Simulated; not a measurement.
**LiBe: from a guess to a relaxed structure**

Aim: relax a trial structure of LiBe and see where it ends.

Program: an electronic-structure code. Level of theory: DFT PBE, scalar-relativistic, plane waves, PAW. These are calculated values, not measurements.

## (1) The structure to begin with

Symmetry: Pnnm, No. 58, orthorhombic system. Conventional cell: a = 3.208 Å, b = 7.684 Å, c = 2.845 Å, α = 90.00°, β = 90.00°, γ = 90.00°. Li (site symmetry m) is surrounded by 3 Be at 1.85 to 1.86 Å and 1 Li at 2.03 Å. Around Be (site symmetry m) lie 3 Li at 1.85 to 1.86 Å.

Structure file:

```
CELL_PARAMETERS angstrom
3.20817 0.00000 0.00000
0.00000 7.68429 0.00000
0.00000 0.00000 2.84496
ATOMIC_POSITIONS crystal
Li 0.12500 0.12100 0.00000
Li 0.87500 0.87900 0.00000
Li 0.62500 0.37900 0.50000
Li 0.37500 0.62100 0.50000
Be 0.99500 0.35500 0.00000
Be 0.00500 0.64500 0.00000
Be 0.49500 0.14500 0.50000
Be 0.50500 0.85500 0.50000
```

A structure generator made this guess: species swapped into a database cell of InS (Pnnm, No. 58), with Li on the In sites and Be on the S sites. The dimensions are guesses.

## (2) Probe: one point on a coarse mesh

Contents of input.yaml:

```yaml
crystal:
  lattice:
    - [3.20816627, 0.0, 0.0]
    - [0.0, 7.68429155, 0.0]
    - [0.0, 0.0, 2.84496416]
  atoms:
    - { symbol: Li, position: [0.125, 0.121, 0.0] }
    - { symbol: Li, position: [0.875, 0.879, 0.0] }
    - { symbol: Li, position: [0.625, 0.379, 0.5] }
    - { symbol: Li, position: [0.375, 0.621, 0.5] }
    - { symbol: Be, position: [0.995, 0.35499999, 0.0] }
    - { symbol: Be, position: [0.005, 0.64500001, 0.0] }
    - { symbol: Be, position: [0.495, 0.14500001, 0.5] }
    - { symbol: Be, position: [0.505, 0.85499999, 0.5] }
basis:
  ecutwfc: 420
kpoints:
  mp_grid: { grid: [6, 2, 6] }
hamiltonian:
  xc: pbe
scf:
  occupations: { method: gaussian, width: 0.1 }
  lower_state_search: "off"
output:
  forces: true
  stress: true
  eigenvalues: true
```

The run is started by

```
$ dft run input.yaml --threads 1 --pin off --max-ram 2560MiB --backend cpu --events-out ev --progress --plain --runs-dir out
```

Standard output (excerpt; [...] marks lines left out):

```text
Warning: RAYON_NUM_THREADS=1 ignored (pool sized by the plan → 1); use --threads N
[...]
Pseudopotentials: kind: paw
Pseudopotential: Li, paw, valence charge 3, recommended cutoff 420 eV (normal), Li.paw
Pseudopotential: Be, paw, valence charge 2, recommended cutoff 420 eV (normal), Be.paw
Functional definition: PBE
[...]
Crystal: 8 atoms, lattice volume = 70.135 Å³
Basis set: ecut = 420 eV, 1363 PW (Γ), exchange–correlation on 48×108×40 points (8 copies of the dense FFT grid, shifted against one another)
Bands: 18, of which v1, the nominal top of the filled ones, is band 10 counted from 1 (9 counted from 0)
Symmetry: 8 space group operations
Space group: Pnnm (ITA 58), of the structure as read, at distance tolerance 4.1e-5 Å
k-points: 32 of 72
[...]
SCF iter   1: F=—  HF=-1179.895070 eV  |F-HF|=—  |Δ(HF+E_count)|=         —  Δρ=4.74e-3  dr2=3.27e-2  ethr=1.77e-3  ⟨swp⟩=5.2  Hψ=3073  notcnv=0  defer=4
[...]
SCF iter   6: F=-1179.884569 eV  HF=-1179.884569 eV  |F-HF|=9.90e-10  |Δ(HF+E_count)|=   3.22e-8  Δρ=2.86e-6  dr2=5.32e-9  ethr=5.00e-10  ⟨swp⟩=6.3  Hψ=2206  notcnv=0
[...]
SCF converged after 6 iterations
Free energy (F): -1179.884569 eV
[...]
E sigma→0 (E₀):  -1179.879728 eV
Entropy (-TS):   -0.009682 eV (-1.210 meV/atom)
Fermi energy:    6.314388 eV
[...]
--- Forces (eV/Å), atoms counted from 1 ---
  atom   1  Li    -2.06086651    -2.22939888     0.00000000
  atom   2  Li     2.06086651     2.22939888     0.00000000
  atom   3  Li    -2.06086651     2.22939888     0.00000000
  atom   4  Li     2.06086651    -2.22939888     0.00000000
  atom   5  Be     2.84793436     1.49110912     0.00000000
  atom   6  Be    -2.84793436    -1.49110912     0.00000000
  atom   7  Be     2.84793436    -1.49110912     0.00000000
  atom   8  Be    -2.84793436     1.49110912     0.00000000
[...]
--- Stress (GPa, compression-positive) ---
       22.194900       0.000000       0.000000
        0.000000      34.352284       0.000000
        0.000000       0.000000      25.799333
  P = ⅓ Tr σ = 27.4488 GPa (274.488 kbar)
--- Band table (eV; the first three rows and the last of 32) ---
  k-point 0: bands = ["-40.4184", "-40.3916", "-40.2647", "-40.2377", "-1.7085", "-0.5447", "0.2722", "2.9264", "6.9076", "8.1927", "8.9445", "9.0297", "10.2465", "10.6183", "11.4093", "12.0555", "12.5858", "12.6360"]
[...]
```

Run time: 3 s. Hardware: 1 thread of Arm Neoverse V1, shared host; peak memory 0.32 GiB.

From the probe: pressure 27.4 GPa, largest force 3.21 eV/Å, gap on this mesh none (metal). A cheap, loose relaxation comes first.

## (3) A loose first relaxation

Changes to input.yaml since step 2:

```diff
@@ -27 +27,6 @@
   eigenvalues: true
+relax:
+  adjacent_minimum: "off"
+  f_tol: 0.04
+  max_steps: 70
+  cell: { stress_tol: 0.4 }
```

The run is started by

```
$ dft run input.yaml --threads 1 --pin off --max-ram 2560MiB --backend cpu --events-out ev --progress --plain --runs-dir out
```

Standard output:

```text
Warning: RAYON_NUM_THREADS=1 ignored (pool sized by the plan → 1); use --threads N
Engine: dft, aarch64-unknown-linux-gnu
[... 4 set-up lines as earlier in the session ...]
  parameter kappa = 0.804
  parameter beta = 0.06672455060314922
  exchange = pbe_x(kappa = kappa, mu = beta*pi^2/3)
  correlation = pbe_c(beta = beta)
Crystal: 8 atoms, lattice volume = 70.135 Å³
Basis set: ecut = 420 eV, 1363 PW (Γ), exchange–correlation on 48×108×40 points (8 copies of the dense FFT grid, shifted against one another)
Bands: 18, of which v1, the nominal top of the filled ones, is band 10 counted from 1 (9 counted from 0)
[... 2 set-up lines as earlier in the session ...]
k-points: 32 of 72
Non-local potential: Li, projectors of the file, l = 0: 3, l = 1: 2, l = 2: 1
Non-local potential: Be, projectors of the file, l = 0: 2, l = 1: 2, l = 2: 1
PAW form: soft (Blöchl's): semilocal exchange-correlation on the pseudo side does not see the compensation charge
PAW one-centre angular grid: Li, 110 points (default); XC on 64 Gauss nodes
PAW one-centre angular grid: Be, 110 points (default); XC on 64 Gauss nodes
Initial density: superposition of atomic densities (neutral atoms: chi_scale 0, normalization atom), corrected by the library's trained network
Initial wavefunctions: pseudopotential atomic-orbital guess
Functional: x = pbe(κ = 0.804, μ = 0.2195149727645171), c = pbe(β = 0.06672455060314922)
SCF iter   1: F=—  HF=-1179.895070 eV  |F-HF|=—  |Δ(HF+E_count)|=         —  Δρ=4.74e-3  dr2=3.27e-2  ethr=1.77e-3  ⟨swp⟩=5.2  Hψ=3073  notcnv=0  defer=4
preconditioner: auto → Kerker (q_TF=auto, 2.213 Å⁻¹)  [metal: Δε(μ)=0.091 eV  Ē_g=7.208 eV  σ=0.100 eV  W_gap=0.44  n_scr=12 (ndim 8)  ℏωp=15.4 eV  f_vac=0.000  D(μ)=1.75/eV (n_scr^D=10)]
SCF iter   2: F=—  HF=-1179.889105 eV  |F-HF|=—  |Δ(HF+E_count)|=   5.96e-3  Δρ=3.03e-3  dr2=1.41e-2  ethr=1.64e-4  ⟨swp⟩=1.0  Hψ=832  notcnv=0  defer=5
SCF iter   3: F=—  HF=-1179.884692 eV  |F-HF|=—  |Δ(HF+E_count)|=   4.41e-3  Δρ=2.83e-4  dr2=7.90e-5  ethr=7.07e-5  ⟨swp⟩=2.3  Hψ=654  notcnv=0  defer=5
SCF iter   4: F=—  HF=-1179.884568 eV  |F-HF|=—  |Δ(HF+E_count)|=   1.24e-4  Δρ=1.04e-4  dr2=7.24e-6  ethr=3.95e-7  ⟨swp⟩=2.4  Hψ=728  notcnv=0  defer=5
SCF iter   5: F=—  HF=-1179.884569 eV  |F-HF|=—  |Δ(HF+E_count)|=   6.06e-7  Δρ=1.82e-5  dr2=2.46e-7  ethr=3.62e-8  ⟨swp⟩=2.0  Hψ=680  notcnv=0  defer=5
SCF iter   6: F=-1179.884569 eV  HF=-1179.884569 eV  |F-HF|=9.90e-10  |Δ(HF+E_count)|=   3.22e-8  Δρ=2.86e-6  dr2=5.32e-9  ethr=5.00e-10  ⟨swp⟩=6.3  Hψ=2206  notcnv=0
SCF 1 converged in 6 iterations: F = -1179.884569 eV  dr2 = 5.32e-9
relax step   1: F+E_penalty+E_count = -1179.88456881 eV  Δ(F+E_penalty+E_count) = +0.000e0 eV  max|allowed force component| = 2.848e0 eV/Å  Δτ_max = 0.0000 Å  P = +27.449 GPa  Ω = 70.135 Å³  (6 SCF iters, dr2 threshold 1.00e-7 eV, accepted)
Crystal: 8 atoms, lattice volume = 73.470 Å³
Basis set: ecut = 420 eV, 1453 PW (Γ), exchange–correlation on 48×108×40 points (8 copies of the dense FFT grid, shifted against one another)
Initial density: handed on by an earlier stage of this run
Initial wavefunctions: those handed on with the density
iter 1 solved again at ethr=5.82e-4 eV; its pass at ethr=3.10e-3 eV (dr2=1.16e-1 eV) is discarded
SCF iter   1: F=—  HF=-1182.502088 eV  |F-HF|=—  |Δ(HF+E_count)|=         —  Δρ=8.62e-3  dr2=1.17e-1  ethr=5.82e-4  ⟨swp⟩=1.1  Hψ=3844  notcnv=0
preconditioner: auto → Kerker (q_TF=auto, 2.196 Å⁻¹)  [metal: Δε(μ)=0.086 eV  Ē_g=7.024 eV  σ=0.100 eV  W_gap=0.43  n_scr=10 (ndim 8)  ℏωp=15.0 eV  f_vac=0.000  D(μ)=2.20/eV (n_scr^D=12)]
SCF iter   2: F=—  HF=-1182.481331 eV  |F-HF|=—  |Δ(HF+E_count)|=   2.08e-2  Δρ=5.52e-3  dr2=5.12e-2  ethr=5.82e-4  ⟨swp⟩=1.0  Hψ=576  notcnv=0
SCF iter   3: F=—  HF=-1182.464704 eV  |F-HF|=—  |Δ(HF+E_count)|=   1.66e-2  Δρ=5.14e-4  dr2=1.68e-4  ethr=2.56e-4  ⟨swp⟩=2.4  Hψ=860  notcnv=0
SCF iter   4: F=—  HF=-1182.464520 eV  |F-HF|=—  |Δ(HF+E_count)|=   1.84e-4  Δρ=1.07e-4  dr2=9.85e-6  ethr=8.40e-7  ⟨swp⟩=2.4  Hψ=790  notcnv=0
SCF iter   5: F=-1182.464519 eV  HF=-1182.464519 eV  |F-HF|=1.72e-8  |Δ(HF+E_count)|=   2.47e-7  Δρ=1.98e-5  dr2=3.12e-7  ethr=4.00e-9  ⟨swp⟩=5.9  Hψ=2667  notcnv=0
SCF 2 converged in 5 iterations: F = -1182.464519 eV  dr2 = 3.12e-7
relax step   2: F+E_penalty+E_count = -1182.46451932 eV  Δ(F+E_penalty+E_count) = -2.580e0 eV  max|allowed force component| = 1.729e0 eV/Å  Δτ_max = 0.1946 Å  P = +18.115 GPa  Ω = 73.470 Å³  energy of the carried Pulay correction = -4.136e-4 eV  (5 SCF iters, dr2 threshold 8.00e-7 eV, accepted)
Crystal: 8 atoms, lattice volume = 79.058 Å³
Basis set: ecut = 420 eV, 1557 PW (Γ), exchange–correlation on 48×108×40 points (8 copies of the dense FFT grid, shifted against one another)
iter 1 solved again at ethr=6.10e-4 eV; its pass at ethr=3.10e-3 eV (dr2=1.22e-1 eV) is discarded
SCF iter   1: F=—  HF=-1183.966521 eV  |F-HF|=—  |Δ(HF+E_count)|=         —  Δρ=8.12e-3  dr2=1.23e-1  ethr=6.10e-4  ⟨swp⟩=1.2  Hψ=3786  notcnv=0
preconditioner: auto → Kerker (q_TF=auto, 2.170 Å⁻¹)  [metal: Δε(μ)=0.054 eV  Ē_g=6.724 eV  σ=0.100 eV  W_gap=0.29  n_scr=10 (ndim 8)  ℏωp=14.5 eV  f_vac=0.000  D(μ)=1.09/eV (n_scr^D=4)]
SCF iter   2: F=—  HF=-1183.941030 eV  |F-HF|=—  |Δ(HF+E_count)|=   2.55e-2  Δρ=5.17e-3  dr2=5.21e-2  ethr=6.10e-4  ⟨swp⟩=1.0  Hψ=576  notcnv=0
SCF iter   3: F=—  HF=-1183.923114 eV  |F-HF|=—  |Δ(HF+E_count)|=   1.79e-2  Δρ=4.70e-4  dr2=1.65e-4  ethr=2.60e-4  ⟨swp⟩=2.3  Hψ=795  notcnv=0
SCF iter   4: F=—  HF=-1183.922852 eV  |F-HF|=—  |Δ(HF+E_count)|=   2.62e-4  Δρ=1.11e-4  dr2=1.13e-5  ethr=8.27e-7  ⟨swp⟩=2.5  Hψ=934  notcnv=0
SCF iter   5: F=-1183.922849 eV  HF=-1183.922849 eV  |F-HF|=1.26e-7  |Δ(HF+E_count)|=   2.24e-6  Δρ=2.51e-5  dr2=5.78e-7  ethr=4.00e-9  ⟨swp⟩=5.9  Hψ=2739  notcnv=0
SCF 3 converged in 5 iterations: F = -1183.922849 eV  dr2 = 5.78e-7
relax step   3: F+E_penalty+E_count = -1183.92284920 eV  Δ(F+E_penalty+E_count) = -1.458e0 eV  max|allowed force component| = 7.823e-1 eV/Å  Δτ_max = 0.1161 Å  P = +10.055 GPa  Ω = 79.058 Å³  energy of the carried Pulay correction = -1.065e-3 eV  (5 SCF iters, dr2 threshold 8.00e-7 eV, accepted)
[... from here on, the SCF cycles and remarks between the steps are left out ...]
relax step   4: F+E_penalty+E_count = -1184.55983782 eV  Δ(F+E_penalty+E_count) = -6.370e-1 eV  max|allowed force component| = 3.082e-1 eV/Å  Δτ_max = 0.0716 Å  P = +6.051 GPa  Ω = 83.198 Å³  energy of the carried Pulay correction = -1.518e-3 eV  (6 SCF iters, dr2 threshold 8.00e-7 eV, accepted)
relax step   5: F+E_penalty+E_count = -1185.04191560 eV  Δ(F+E_penalty+E_count) = -4.821e-1 eV  max|allowed force component| = 2.289e-1 eV/Å  Δτ_max = 0.0741 Å  P = +5.974 GPa  Ω = 82.828 Å³  energy of the carried Pulay correction = -1.478e-3 eV  (5 SCF iters, dr2 threshold 8.00e-7 eV, accepted)
relax step   6: F+E_penalty+E_count = -1185.44041390 eV  Δ(F+E_penalty+E_count) = -3.985e-1 eV  max|allowed force component| = 1.663e-1 eV/Å  Δτ_max = 0.0369 Å  P = +3.813 GPa  Ω = 85.567 Å³  energy of the carried Pulay correction = -1.766e-3 eV  (5 SCF iters, dr2 threshold 8.00e-7 eV, accepted)
relax step   7: F+E_penalty+E_count = -1185.83520436 eV  Δ(F+E_penalty+E_count) = -3.948e-1 eV  max|allowed force component| = 1.476e-1 eV/Å  Δτ_max = 0.0296 Å  P = +2.714 GPa  Ω = 86.805 Å³  energy of the carried Pulay correction = -1.893e-3 eV  (5 SCF iters, dr2 threshold 8.00e-7 eV, accepted)
relax step   8: F+E_penalty+E_count = -1186.17074644 eV  Δ(F+E_penalty+E_count) = -3.355e-1 eV  max|allowed force component| = 1.971e-1 eV/Å  Δτ_max = 0.0321 Å  P = +2.198 GPa  Ω = 87.354 Å³  energy of the carried Pulay correction = -1.948e-3 eV  (5 SCF iters, dr2 threshold 8.00e-7 eV, accepted)
relax step   9: F+E_penalty+E_count = -1186.42508950 eV  Δ(F+E_penalty+E_count) = -2.543e-1 eV  max|allowed force component| = 1.713e-1 eV/Å  Δτ_max = 0.0770 Å  P = +1.233 GPa  Ω = 89.221 Å³  energy of the carried Pulay correction = -2.134e-3 eV  (5 SCF iters, dr2 threshold 8.00e-7 eV, accepted)
relax step  10: F+E_penalty+E_count = -1186.60152849 eV  Δ(F+E_penalty+E_count) = -1.764e-1 eV  max|allowed force component| = 2.542e-1 eV/Å  Δτ_max = 0.1357 Å  P = +0.121 GPa  Ω = 92.366 Å³  energy of the carried Pulay correction = -2.439e-3 eV  (6 SCF iters, dr2 threshold 8.00e-7 eV, accepted)
relax step  11: F+E_penalty+E_count = -1186.65584858 eV  Δ(F+E_penalty+E_count) = -5.432e-2 eV  max|allowed force component| = 6.938e-1 eV/Å  Δτ_max = 0.1946 Å  P = +0.848 GPa  Ω = 95.176 Å³  energy of the carried Pulay correction = -2.701e-3 eV  (7 SCF iters, dr2 threshold 8.00e-7 eV, accepted)
relax step  12: F+E_penalty+E_count = -1187.00067719 eV  Δ(F+E_penalty+E_count) = -3.448e-1 eV  max|allowed force component| = 1.826e-1 eV/Å  Δτ_max = 0.1265 Å  P = -1.534 GPa  Ω = 94.753 Å³  energy of the carried Pulay correction = -2.662e-3 eV  (6 SCF iters, dr2 threshold 8.00e-7 eV, accepted)
relax step  13: F+E_penalty+E_count = -1187.36750665 eV  Δ(F+E_penalty+E_count) = -3.668e-1 eV  max|allowed force component| = 3.120e-1 eV/Å  Δτ_max = 0.1086 Å  P = -2.014 GPa  Ω = 93.871 Å³  energy of the carried Pulay correction = -2.580e-3 eV  (6 SCF iters, dr2 threshold 8.00e-7 eV, accepted)
relax step  14: F+E_penalty+E_count = -1187.63443455 eV  Δ(F+E_penalty+E_count) = -2.669e-1 eV  max|allowed force component| = 2.623e-1 eV/Å  Δτ_max = 0.1224 Å  P = -1.470 GPa  Ω = 92.436 Å³  energy of the carried Pulay correction = -2.445e-3 eV  (6 SCF iters, dr2 threshold 8.00e-7 eV, accepted)
relax step  15: F+E_penalty+E_count = -1187.72351050 eV  Δ(F+E_penalty+E_count) = -8.908e-2 eV  max|allowed force component| = 1.001e-1 eV/Å  Δτ_max = 0.0829 Å  P = +0.207 GPa  Ω = 90.682 Å³  energy of the carried Pulay correction = -2.277e-3 eV  (6 SCF iters, dr2 threshold 8.00e-7 eV, accepted)
relax step  16: F+E_penalty+E_count = -1187.72826490 eV  Δ(F+E_penalty+E_count) = -4.754e-3 eV  max|allowed force component| = 1.139e-1 eV/Å  Δτ_max = 0.0260 Å  P = +0.130 GPa  Ω = 90.969 Å³  energy of the carried Pulay correction = -2.305e-3 eV  (5 SCF iters, dr2 threshold 8.00e-7 eV, accepted)
relax step  17: F+E_penalty+E_count = -1187.73530844 eV  Δ(F+E_penalty+E_count) = -7.044e-3 eV  max|allowed force component| = 1.060e-2 eV/Å  Δτ_max = 0.0134 Å  P = +0.010 GPa  Ω = 90.829 Å³  energy of the carried Pulay correction = -2.291e-3 eV  (6 SCF iters, dr2 threshold 8.00e-7 eV, accepted)
relax step  18: F+E_penalty+E_count = -1187.77527305 eV  Δ(F+E_penalty+E_count) = -3.996e-2 eV  max|allowed force component| = 1.246e-2 eV/Å  Δτ_max = 0.0000 Å  P = +0.428 GPa  Ω = 90.829 Å³  stress off target by 7.18e-1 GPa  SCF on the basis re-selected at this cell (its energy is not comparable with the rows above)  (5 SCF iters)
relax step  19: F+E_penalty+E_count = -1187.77727503 eV  Δ(F+E_penalty+E_count) = -2.002e-3 eV  max|allowed force component| = 6.613e-3 eV/Å  Δτ_max = 0.0043 Å  P = -0.011 GPa  Ω = 91.712 Å³  energy of the carried Pulay correction = -9.460e-5 eV  (4 SCF iters, dr2 threshold 8.00e-7 eV, accepted)
iter 1 solved again at ethr=8.38e-8 eV; its pass at ethr=3.10e-3 eV (dr2=1.68e-5 eV) is discarded
SCF iter   1: F=—  HF=-1187.777283 eV  |F-HF|=—  |Δ(HF+E_count)|=         —  Δρ=4.45e-5  dr2=6.35e-8  ethr=8.38e-8  ⟨swp⟩=2.2  Hψ=4201  notcnv=0
preconditioner: auto → Kerker (q_TF=auto, 2.117 Å⁻¹)  [metal: Δε(μ)=0.072 eV  Ē_g=6.684 eV  σ=0.100 eV  W_gap=0.37  n_scr=16 (ndim 8)  ℏωp=13.4 eV  f_vac=0.000  D(μ)=3.10/eV (n_scr^D=16)]
SCF iter   2: F=—  HF=-1187.777371 eV  |F-HF|=—  |Δ(HF+E_count)|=   8.75e-5  Δρ=2.26e-5  dr2=2.22e-8  ethr=3.17e-10  ⟨swp⟩=2.0  Hψ=905  notcnv=0
SCF iter   3: F=-1187.777373 eV  HF=-1187.777373 eV  |F-HF|=2.83e-9  |Δ(HF+E_count)|=   2.13e-6  Δρ=1.13e-6  dr2=7.18e-10  ethr=2.56e-11  ⟨swp⟩=2.1  Hψ=1826  notcnv=0
SCF 20 converged in 3 iterations: F = -1187.777373 eV  dr2 = 7.18e-10
relax step  20: F+E_penalty+E_count = -1187.77737280 eV  Δ(F+E_penalty+E_count) = -9.778e-5 eV  max|allowed force component| = 6.580e-3 eV/Å  Δτ_max = 0.0000 Å  P = -0.012 GPa  Ω = 91.712 Å³  stress off target by 1.08e-1 GPa  SCF on the basis re-selected at this cell (its energy is not comparable with the rows above)  (3 SCF iters)
basis re-selected at this cell: Δ(F+E_penalty+E_count) = -9.778e-5 eV, ΔP = -0.000 GPa vs the last step (what re-selecting the basis moved, of the pressure what is left beyond the Pulay correction that the steps carried, after the strain that the cell walked since its last selection, with what the two solves' SCF thresholds leave and, on support functions, any second-order correction that the steps lacked; it is no measure of the basis error at this ecutwfc). This SCF's stress stands 1.08e-1 GPa from its target on what of the cell is left free (relax.cell.stress_tol is 4.00e-1 GPa) and its largest allowed force component is 6.58e-3 eV/Å (relax.f_tol is 4.00e-2 eV/Å): within both
SCF converged after 3 iterations
Free energy (F): -1187.777373 eV
Harris-Foulkes:  -1187.777373 eV  (|F-HF|=2.83e-9)
Internal energy: -1187.761864 eV  (E = F + TS)
E sigma→0 (E₀):  -1187.769618 eV
Entropy (-TS):   -0.015509 eV (-1.939 meV/atom)
Fermi energy:    3.761179 eV
--- Per-component energies (eV) ---
  E_band       = -323.136594
  E_kinetic    = 161.970242
  E_local      = -472.615197  (includes V_loc(G=0)·N_el)
  E_nonlocal   = -113.154813
  E_hartree    = 144.885989
  E_xc         = -117.499923
  E_vxc        = -132.716643  (∫ρ·V_xc dr)
  E_paw        = -322.395823  (= ΣΔE_a)
  E_vpaw       = -56.392236  (= ΣTr[D̂ρ^β])
  E_aug_tail   = 0.000054  (compensation charges beyond the density's cutoff)
  E_ewald      = -468.952392
  E_smearing   = -0.015509  (= −TS)
  E_closure    = -0.000000  (closes the sum)
  Σ components = -1187.777373   (vs F -1187.777373, Δ=0.00e0)
--- Forces (eV/Å), atoms counted from 1 ---
  atom   1  Li     0.00015026     0.00658007     0.00000000
  atom   2  Li    -0.00015026    -0.00658007     0.00000000
  atom   3  Li     0.00015026    -0.00658007     0.00000000
  atom   4  Li    -0.00015026     0.00658007     0.00000000
  atom   5  Be     0.00005308     0.00374067     0.00000000
  atom   6  Be    -0.00005308    -0.00374067     0.00000000
  atom   7  Be     0.00005308    -0.00374067     0.00000000
  atom   8  Be    -0.00005308     0.00374067     0.00000000
  max |Σ_I F_I| component: 8.67e-19 eV/Å
--- Stress (GPa, compression-positive) ---
       -0.108226       0.000000       0.000000
        0.000000       0.029884       0.000000
        0.000000       0.000000       0.043567
  P = ⅓ Tr σ = -0.0116 GPa (-0.116 kbar)
--- Band table (eV; the first three rows and the last of 32) ---
  k-point 0: bands = ["-41.8121", "-41.8117", "-41.7714", "-41.7710", "-3.3780", "-3.1190", "-0.4731", "1.6060", "2.1189", "2.1285", "2.6620", "5.6361", "6.0473", "6.1711", "6.4898", "8.8153", "9.0597", "9.3474"]
  k-point 1: bands = ["-41.7866", "-41.7863", "-41.7514", "-41.7511", "-2.8200", "-2.5408", "0.0670", "2.1986", "2.7525", "2.8296", "3.3484", "6.3800", "6.6661", "6.6864", "6.6981", "9.2429", "9.5376", "10.0299"]
  k-point 2: bands = ["-41.7335", "-41.7332", "-41.7132", "-41.7129", "-1.1529", "-0.8280", "1.6379", "3.8187", "4.3752", "4.8382", "5.2841", "5.6213", "6.4962", "6.5142", "7.3047", "8.6025", "8.6983", "10.3573"]
  k-point 31: bands = ["-41.7001", "-41.7001", "-41.7001", "-41.7001", "2.8868", "2.8868", "2.8870", "2.8870", "3.8234", "3.8234", "3.8234", "3.8234", "6.9298", "6.9298", "6.9300", "6.9300", "9.0206", "9.0206"]
--- Relaxed structure (18 steps of the walk, 18 accepted, 2 SCFs on fresh bases) ---
  F+E_penalty+E_count = -1187.77737280 eV   max|allowed force component| = 6.580e-3 eV/Å   (the final SCF, on the basis selected at the relaxed cell)
  cell:  # Å, volume = 91.7118 Å³
    - [3.9876895024334886, 0.0, 0.0]
    - [0.0, 9.800115021913555, 0.0]
    - [0.0, 0.0, 2.3467808144196542]
  atoms:
    - { symbol: Li, position: [0.24997896678649642, 0.1736936697965037, 0.0] }
    - { symbol: Li, position: [0.7500210332135033, 0.8263063302034961, 0.0] }
    - { symbol: Li, position: [0.7499789667864968, 0.32630633020349625, 0.49999999999999994] }
    - { symbol: Li, position: [0.2500210332135037, 0.6736936697965037, 0.49999999999999994] }
    - { symbol: Be, position: [1.249993918149984, 0.44684083414242404, 0.0] }
    - { symbol: Be, position: [-0.2499939181499837, 0.5531591658575759, 0.0] }
    - { symbol: Be, position: [0.7499939181499837, 0.05315916585757606, 0.49999999999999994] }
    - { symbol: Be, position: [0.25000608185001627, 0.9468408341424239, 0.49999999999999994] }
```

It took 77 s on 1 thread of Arm Neoverse V1, shared host; peak memory 0.35 GiB.

Relaxation path:

| step | E - E(step 1) (eV/cell) | largest force component (eV/Å) | pressure (GPa) | volume (Å³) |
| --- | --- | --- | --- | --- |
| 1 | 0.0000 | 2.8479 | 27.45 | 70.14 |
| 2 | -2.5800 | 1.7293 | 18.12 | 73.47 |
| 3 | -4.0383 | 0.7823 | 10.05 | 79.06 |
| 4 | -4.6753 | 0.3082 | 6.05 | 83.20 |
| 5 | -5.1573 | 0.2289 | 5.97 | 82.83 |
| 6 | -5.5558 | 0.1663 | 3.81 | 85.57 |
| 7 | -5.9506 | 0.1476 | 2.71 | 86.81 |
| 8 | -6.2862 | 0.1971 | 2.20 | 87.35 |
| 9 | -6.5405 | 0.1713 | 1.23 | 89.22 |
| 10 | -6.7170 | 0.2542 | 0.12 | 92.37 |
| 11 | -6.7713 | 0.6938 | 0.85 | 95.18 |
| 12 | -7.1161 | 0.1826 | -1.53 | 94.75 |
| 13 | -7.4829 | 0.3120 | -2.01 | 93.87 |
| 14 | -7.7499 | 0.2623 | -1.47 | 92.44 |
| 15 | -7.8389 | 0.1001 | 0.21 | 90.68 |
| 16 | -7.8437 | 0.1139 | 0.13 | 90.97 |
| 17 | -7.8507 | 0.0106 | 0.01 | 90.83 |
| 18 | -7.8907 | 0.0125 | 0.43 | 90.83 |
| 19 | -7.8927 | 0.0066 | -0.01 | 91.71 |
| 20 | -7.8928 | 0.0066 | -0.01 | 91.71 |

Step 1 is the start. Steps 18, 20 each repeat the geometry before them on a plane-wave basis chosen anew, so the energy can jump there without any move.

|  | before | after | change |
| --- | --- | --- | --- |
| a (Å) | 3.208 | 3.988 | +24.3 % |
| b (Å) | 7.684 | 9.800 | +27.5 % |
| c (Å) | 2.845 | 2.347 | -17.5 % |
| volume (Å³/atom) | 8.77 | 11.46 | +30.8 % |
| shortest distance (Å) | 1.846 | 2.250 | +21.9 % |
| space group (0.01 Å) | Pnnm | Cmcm | changed |

[end of part 1 of 2]
